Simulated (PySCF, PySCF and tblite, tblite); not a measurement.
# C8H13+: conformers and averaged spectra

Which conformers does C8H13+ (`C[C+]1C[C@@H](C)[C@@H]2C[C@H]12`) populate, and what do their averaged NMR parameters look like?

Computed with tblite 0.8.0 (tight binding) and PySCF 2.14.0 (DFT, with response routines of our own); each step states its level. Atoms count from 0 throughout.

## 1. The molecule as given

21 atoms, charge 1, multiplicity 1; geometry from: MMFF94s geometry.

Bonds of the start (Å): C0–C1 1.47, C0–H10 1.10, C0–H8 1.10, C0–H9 1.11, C1–C2 1.52, C1–C7 1.46, C2–C3 1.55, C2–H11 1.09, C2–H12 1.09, C3–C4 1.51, C3–C5 1.51, C3–H13 1.11, C4–H14 1.08, C4–H15 1.09, C4–H16 1.10, C5–C6 1.50, C5–C7 1.49, C5–H17 1.08, C6–C7 1.49, C6–H18 1.08, C6–H19 1.09, C7–H20 1.09.

## 2. GFN2-xTB relaxation, conformer 1

Job settings and geometry (Å):

```
{"job": {"xc": "GFN2-xTB", "basis": "xTB", "kind": "relax"}, "charge": 1, "multiplicity": 1}
C     -2.458500    -1.063400     0.004100
C     -1.145500    -0.408600     0.102100
C      0.153300    -1.188500     0.143300
C      1.236100    -0.102400     0.342700
C      2.437500    -0.340100    -0.548000
C      0.559400     1.222500     0.090200
C     -0.373700     1.820300     1.107300
C     -0.916800     1.023500    -0.028200
H     -2.602500    -1.782400     0.819000
H     -3.277200    -0.323700     0.068200
H     -2.560900    -1.592600    -0.949200
H      0.152300    -1.916600     0.958200
H      0.270000    -1.719700    -0.796200
H      1.582200    -0.139400     1.391500
H      2.887300    -1.308200    -0.361500
H      2.152700    -0.290900    -1.600500
H      3.202400     0.432400    -0.382300
H      1.065600     1.873100    -0.604100
H     -0.526000     2.893900     1.099600
H     -0.400200     1.391800     2.113300
H     -1.446300     1.536200    -0.829300
```

Command:

```
> OMP_NUM_THREADS=1 python ens_run.py task.json out
```

One launch serves the whole session.

The log of the run:

```text
step      E/eV     max force
  0    -633.57437    2.575
  1    -633.75589    1.029
  2    -633.82033    0.722
  3    -633.86345    0.587
  4    -633.90098    0.459
  5    -633.92435    0.334
  6    -633.94148    0.272
  7    -633.95206    0.308
  8    -633.95996    0.220
  9    -633.96568    0.164
 10    -633.96922    0.140
 11    -633.97178    0.116
 12    -633.97410    0.104
 13    -633.97614    0.097
 14    -633.97801    0.126
 15    -633.98031    0.134
 16    -633.98356    0.169
 17    -633.98748    0.158
 18    -633.99099    0.129
 19    -633.99361    0.148
 20    -633.99575    0.141
 21    -633.99802    0.121
 22    -634.00032    0.118
 23    -634.00217    0.098
 24    -634.00365    0.088
 25    -634.00506    0.072
 26    -634.00644    0.087
 27    -634.00774    0.093
 28    -634.00913    0.096
 29    -634.01092    0.097
 30    -634.01329    0.103
 31    -634.01607    0.123
 32    -634.01902    0.164
 33    -634.02220    0.179
 34    -634.02570    0.149
 35    -634.02935    0.163
 36    -634.03320    0.172
 37    -634.03767    0.251
 38    -634.04309    0.286
 39    -634.04892    0.240
 40    -634.05422    0.219
 41    -634.05811    0.204
 42    -634.05926    0.320
 43    -634.06608    0.185
 44    -634.07149    0.125
 45    -634.08099    0.092
 46    -634.08506    0.131
 47    -634.08729    0.144
 48    -634.09088    0.086
 49    -634.09258    0.094
 50    -634.09396    0.081
 51    -634.09480    0.081
 52    -634.09561    0.072
 53    -634.09631    0.069
 54    -634.09700    0.060
 55    -634.09766    0.071
 56    -634.09827    0.070
 57    -634.09905    0.052
 58    -634.09987    0.064
 59    -634.10069    0.066
 60    -634.10137    0.056
 61    -634.10187    0.049
 62    -634.10225    0.041
 63    -634.10257    0.039
 64    -634.10257    0.039
 65    -634.10270    0.028
 66    -634.10289    0.022
 67    -634.10296    0.025
 68    -634.10314    0.026
 69    -634.10323    0.021
 70    -634.10331    0.023
 71    -634.10338    0.022
 72    -634.10343    0.020
 73    -634.10349    0.018
 74    -634.10354    0.016
 75    -634.10360    0.017
 76    -634.10367    0.019
 77    -634.10373    0.020
 78    -634.10377    0.018
 79    -634.10382    0.014
 80    -634.10387    0.017
 81    -634.10393    0.020
 82    -634.10399    0.020
 83    -634.10405    0.021
 84    -634.10412    0.020
 85    -634.10419    0.021
 86    -634.10425    0.018
 87    -634.10430    0.017
 88    -634.10434    0.015
 89    -634.10437    0.013
 90    -634.10440    0.013
 91    -634.10443    0.012
 92    -634.10445    0.011
 93    -634.10448    0.012
 94    -634.10451    0.013
 95    -634.10454    0.015
 96    -634.10458    0.014
 97    -634.10462    0.014
 98    -634.10467    0.016
 99    -634.10472    0.016
100    -634.10478    0.019
101    -634.10484    0.018
102    -634.10490    0.018
103    -634.10494    0.014
104    -634.10498    0.013
105    -634.10500    0.014
106    -634.10503    0.013
107    -634.10506    0.014
108    -634.10509    0.017
109    -634.10514    0.018
110    -634.10518    0.015
111    -634.10522    0.016
112    -634.10526    0.021
113    -634.10532    0.024
114    -634.10542    0.027
115    -634.10554    0.028
116    -634.10560    0.047
117    -634.10570    0.017
118    -634.10574    0.015
119    -634.10579    0.013
120    -634.10582    0.014
121    -634.10585    0.015
122    -634.10587    0.009
123    -634.10588    0.006
124    -634.10588    0.004
125    -634.10589    0.006
126    -634.10589    0.005
127    -634.10590    0.005
128    -634.10590    0.005
129    -634.10591    0.006
130    -634.10591    0.006
131    -634.10592    0.004
132    -634.10592    0.005
133    -634.10593    0.005
134    -634.10593    0.005
135    -634.10593    0.005
136    -634.10594    0.004
137    -634.10594    0.004
138    -634.10594    0.006
139    -634.10595    0.005
140    -634.10595    0.005
141    -634.10595    0.004
142    -634.10596    0.004
```

Gain 0.532 eV; displacement 0.50 Å root mean square.

## 3. Shieldings, conformer 1: B97-2/6-31G*

Job settings and geometry (Å):

```
{"job": {"xc": "B97-2", "basis": "6-31G*", "kind": "nmr", "pop": true}, "charge": 1, "multiplicity": 1}
C     -2.244150    -1.089675    -0.355927
C     -1.071169    -0.357463     0.097129
C      0.128427    -1.017224     0.636962
C      1.301699    -0.041941     0.422047
C      2.138835    -0.453114    -0.784932
C      0.629036     1.302168     0.199423
C     -0.298281     1.751064     1.226771
C     -0.894538     1.028712    -0.017178
H     -2.357766    -2.036698     0.169674
H     -3.153699    -0.494435    -0.294160
H     -2.108250    -1.341430    -1.414231
H     -0.037183    -1.257111     1.694802
H      0.308439    -1.980841     0.154835
H      1.950879     0.009069     1.299911
H      2.593668    -1.426185    -0.621260
H      1.527752    -0.499014    -1.683603
H      2.938479     0.264158    -0.948256
H      1.111392     2.014597    -0.453867
H     -0.564221     2.795782     1.284987
H     -0.362108     1.221635     2.165526
H     -1.546161     1.624888    -0.638368
```

The log of the run:

```text
coarse grid: 16752 points
cycle   1  E = -312.3180340119  dE =  1.346e+00  |g| = 3.982e-01  |ddm| = 4.018e+00
cycle   2  E = -312.2993595961  dE =  1.867e-02  |g| = 4.851e-01  |ddm| = 8.842e-01
cycle   3  E = -312.3576770182  dE = -5.832e-02  |g| = 9.114e-02  |ddm| = 4.958e-01
cycle   4  E = -312.3596803068  dE = -2.003e-03  |g| = 3.172e-02  |ddm| = 1.195e-01
cycle   5  E = -312.3599412236  dE = -2.609e-04  |g| = 6.543e-03  |ddm| = 3.560e-02
cycle   6  E = -312.3599516797  dE = -1.046e-05  |g| = 2.039e-03  |ddm| = 9.189e-03
cycle   7  E = -312.3599527487  dE = -1.069e-06  |g| = 2.558e-04  |ddm| = 2.667e-03
final grid: 159504 points
cycle   8  E = -312.2812779779  dE = -6.626e-05  |g| = 3.642e-03  |ddm| = 3.981e-02
cycle   9  E = -312.2812778467  dE =  1.313e-07  |g| = 3.881e-03  |ddm| = 8.068e-03
cycle  10  E = -312.2812818263  dE = -3.980e-06  |g| = 4.250e-04  |ddm| = 4.183e-03
cycle  11  E = -312.2812818535  dE = -2.717e-08  |g| = 2.629e-04  |ddm| = 6.602e-04
cycle  12  E = -312.2812818716  dE = -1.812e-08  |g| = 5.853e-05  |ddm| = 3.034e-04
cycle  13  E = -312.2812818724  dE = -8.066e-10  |g| = 1.882e-05  |ddm| = 8.001e-05
converged SCF energy = -312.2812818724

GIAO shielding tensors (ppm)
atom      isotropic    diamagn.    paramagn.     s11        s22        s33       span
  0 C      161.554     252.278     -90.724    129.510    167.418    187.736     58.226
  1 C      -85.198     251.123    -336.321   -223.714   -180.128    148.247    371.961
  2 C      143.983     253.843    -109.860    122.886    142.102    166.962     44.076
  3 C      155.713     243.413     -87.700    137.155    157.787    172.197     35.042
  4 C      172.690     248.665     -75.975    155.334    169.021    193.714     38.380
  5 C      125.659     253.232    -127.574     78.848    138.407    159.721     80.873
  6 C      139.343     257.218    -117.874    120.319    122.661    175.050     54.731
  7 C      133.001     258.484    -125.483     59.169    151.589    188.247    129.078
  8 H       29.017      28.477       0.541     25.121     28.845     33.086      7.965
  9 H       28.778      28.152       0.626     24.440     28.514     33.380      8.940
 10 H       29.200      28.386       0.814     26.552     27.022     34.026      7.474
 11 H       29.023      30.472      -1.449     25.014     27.683     34.373      9.359
 12 H       28.999      31.843      -2.844     24.934     29.408     32.656      7.721
 13 H       29.405      30.155      -0.750     25.302     28.141     34.772      9.470
 14 H       30.900      29.652       1.248     26.553     28.494     37.652     11.099
 15 H       31.481      31.382       0.099     27.583     30.611     36.249      8.666
 16 H       30.740      29.501       1.239     26.113     28.335     37.772     11.660
 17 H       28.152      30.913      -2.761     23.514     27.093     33.849     10.335
 18 H       28.304      29.458      -1.155     24.143     25.399     35.370     11.227
 19 H       29.349      31.541      -2.191     24.846     27.634     35.569     10.723
 20 H       28.667      31.076      -2.409     23.639     27.298     35.063     11.424
```

Wall time 37 s (1 thread of AMD EPYC, shared host); peak memory 0.73 GiB.

This run: HOMO -13.07 eV, LUMO -7.53 eV.

## 4. Single-point energy, conformer 1: PBE0/def2-SVP

The job, as its differences from that of step 3:

```diff
@@ -1,2 +1,2 @@
-{"job": {"xc": "B97-2", "basis": "6-31G*", "kind": "nmr", "pop": true}, "charge": 1, "multiplicity": 1}
+{"job": {"xc": "PBE0", "basis": "def2-SVP", "kind": "sp"}, "charge": 1, "multiplicity": 1}
 C     -2.244150    -1.089675    -0.355927
```

The log of the run:

```text
coarse grid: 16752 points
cycle   1  E = -311.6985405689  dE =  1.368e+00  |g| = 3.721e-01  |ddm| = 4.711e+00
cycle   2  E = -311.6838120678  dE =  1.473e-02  |g| = 4.533e-01  |ddm| = 1.195e+00
cycle   3  E = -311.7346825757  dE = -5.087e-02  |g| = 7.444e-02  |ddm| = 5.945e-01
cycle   4  E = -311.7358787671  dE = -1.196e-03  |g| = 3.385e-02  |ddm| = 1.261e-01
cycle   5  E = -311.7361765458  dE = -2.978e-04  |g| = 6.483e-03  |ddm| = 4.610e-02
cycle   6  E = -311.7361870304  dE = -1.048e-05  |g| = 1.888e-03  |ddm| = 1.052e-02
cycle   7  E = -311.7361879391  dE = -9.087e-07  |g| = 2.442e-04  |ddm| = 3.121e-03
final grid: 159504 points
cycle   8  E = -311.7835961643  dE = -5.642e-05  |g| = 8.395e-03  |ddm| = 6.067e-02
cycle   9  E = -311.7835933233  dE =  2.841e-06  |g| = 9.164e-03  |ddm| = 2.020e-02
cycle  10  E = -311.7836154391  dE = -2.212e-05  |g| = 7.416e-04  |ddm| = 1.152e-02
cycle  11  E = -311.7836155611  dE = -1.220e-07  |g| = 2.464e-04  |ddm| = 1.254e-03
cycle  12  E = -311.7836155754  dE = -1.435e-08  |g| = 5.547e-05  |ddm| = 3.101e-04
cycle  13  E = -311.7836155761  dE = -6.066e-10  |g| = 3.018e-05  |ddm| = 1.081e-04
converged SCF energy = -311.7836155761
```

It took 23 s on 1 thread of AMD EPYC, shared host; peak memory 0.62 GiB.

In short: HOMO -13.44 eV, LUMO -7.62 eV.

(Part 1 of 2 ends here.)
